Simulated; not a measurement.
# Ta2CN: energies, forces and stress near the listed structure

Method: DFT PBE, scalar-relativistic, plane waves, PAW.

### Step 1. The starting structure

It takes space group P4/mmm (No. 123, tetragonal). Conventional cell: a = 3.147 Å, b = 3.147 Å, c = 4.458 Å, α = 90.00°, β = 90.00°, γ = 90.00°. Around Ta (site symmetry 4/mmm) lie 4 N at 2.23 Å and 2 C at 2.23 Å. Around Ta (site symmetry 4/mmm) lie 4 C at 2.23 Å and 2 N at 2.23 Å. Around C (site symmetry 4/mmm) lie 6 Ta at 2.23 Å. N (site symmetry 4/mmm) has 6 Ta at 2.23 Å as nearest neighbours.

Structure file:

```xyz
4
Lattice="3.1468 0.0000 0.0000 0.0000 3.1468 0.0000 0.0000 0.0000 4.4577" Properties=species:S:1:pos:R:3 pbc="T T T"
Ta    0.0000    0.0000    0.0000
Ta    1.5734    1.5734    2.2288
C     0.0000    0.0000    2.2288
N     1.5734    1.5734    0.0000
```

The structure comes from the Materials Project (structure only).

### Step 2. Strain and moves within the space group

Against the listed cell: strain xx, yy, zz, yz, xz, xy = +6.0, +6.0, +0.0, +0.0, +0.0, +0.0 %.

Input file input.yaml:

```yaml
crystal:
  lattice:
    - [3.3351324726, 0.0, 0.0]
    - [0.0, 3.3351324726, 0.0]
    - [0.0, 0.0, 4.457075922]
  atoms:
    - { symbol: Ta, position: [0.0, 0.0, 0.0] }
    - { symbol: Ta, position: [0.5, 0.5, 0.5] }
    - { symbol: C, position: [0.0, 0.0, 0.5] }
    - { symbol: "N", position: [0.5, 0.5, 0.0] }
basis:
  ecutwfc: 420
kpoints:
  mp_grid: { grid: [14, 14, 10] }
hamiltonian:
  xc: pbe
scf:
  occupations: { method: gaussian, width: 0.1 }
output:
  forces: true
  stress: true
  eigenvalues: true
```

Launch:

```sh
dft run input.yaml --threads 1 --pin off --max-ram 1331MiB --backend cpu --events-out ev --progress --plain --runs-dir out
```

What time and memory should one allow on 1 thread of an x86-64 CPU, shared host?

About 24 s, with a peak of 0.5 GiB.
